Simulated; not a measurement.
# VF4: the cost of one run

Computed with an electronic-structure code (DFT PBE, scalar-relativistic, plane waves, PAW, unless a step's input says otherwise).

## (1) The structure to begin with

It takes space group Pm-3m (No. 221, cubic). Conventional cell: a = 4.307 Å, b = 4.307 Å, c = 4.307 Å, α = 90.00°, β = 90.00°, γ = 90.00°. Around V (site symmetry m-3m) lie 12 F at 3.05 Å. F (site symmetry 4/mmm) has 10 F at 2.15 to 3.05 Å and 4 V at 3.05 Å as nearest neighbours. F (site symmetry m-3m) has 6 F at 2.15 Å as nearest neighbours.

Structure file:

```
V F
1.0
     4.30709    0.00000    0.00000
     0.00000    4.30709    0.00000
     0.00000    0.00000    4.30709
V F
1 4
Direct
  0.00000 0.00000 0.00000
  0.00000 0.50000 0.50000
  0.50000 0.00000 0.50000
  0.50000 0.50000 0.00000
  0.50000 0.50000 0.50000
```

Recipe of the guess: random cell by space group and Wyckoff sites (Pm-3m, No. 221). Lengths come from tabulated atomic sizes and are only a guess.

## (2) A first look at the guess

Contents of input.yaml:

```yaml
crystal:
  lattice:
    - [4.30709015, 0.0, 0.0]
    - [0.0, 4.30709015, 0.0]
    - [0.0, 0.0, 4.30709015]
  atoms:
    - { symbol: V, position: [0.0, 0.0, 0.0], spin: 2.0 }
    - { symbol: F, position: [0.0, 0.5, 0.5] }
    - { symbol: F, position: [0.5, 0.0, 0.5] }
    - { symbol: F, position: [0.5, 0.5, 0.0] }
    - { symbol: F, position: [0.5, 0.5, 0.5] }
basis:
  ecutwfc: 420
kpoints:
  mp_grid: { grid: [4, 4, 4] }
hamiltonian:
  xc: pbe
scf:
  occupations: { method: gaussian, width: 0.1 }
  lower_state_search: "off"
output:
  forces: true
  stress: true
  eigenvalues: true
  populations: true
magnetization:
  spin_polarized: true
```

Launch:

```sh
dft run input.yaml --threads 1 --pin off --max-ram 2048MiB --backend cpu --events-out ev --progress --plain --runs-dir out
```

Q: Estimate wall time and peak memory on 1 thread of Arm Neoverse V2, shared host.

About 7.4 s, with a peak of 0.32 GiB.
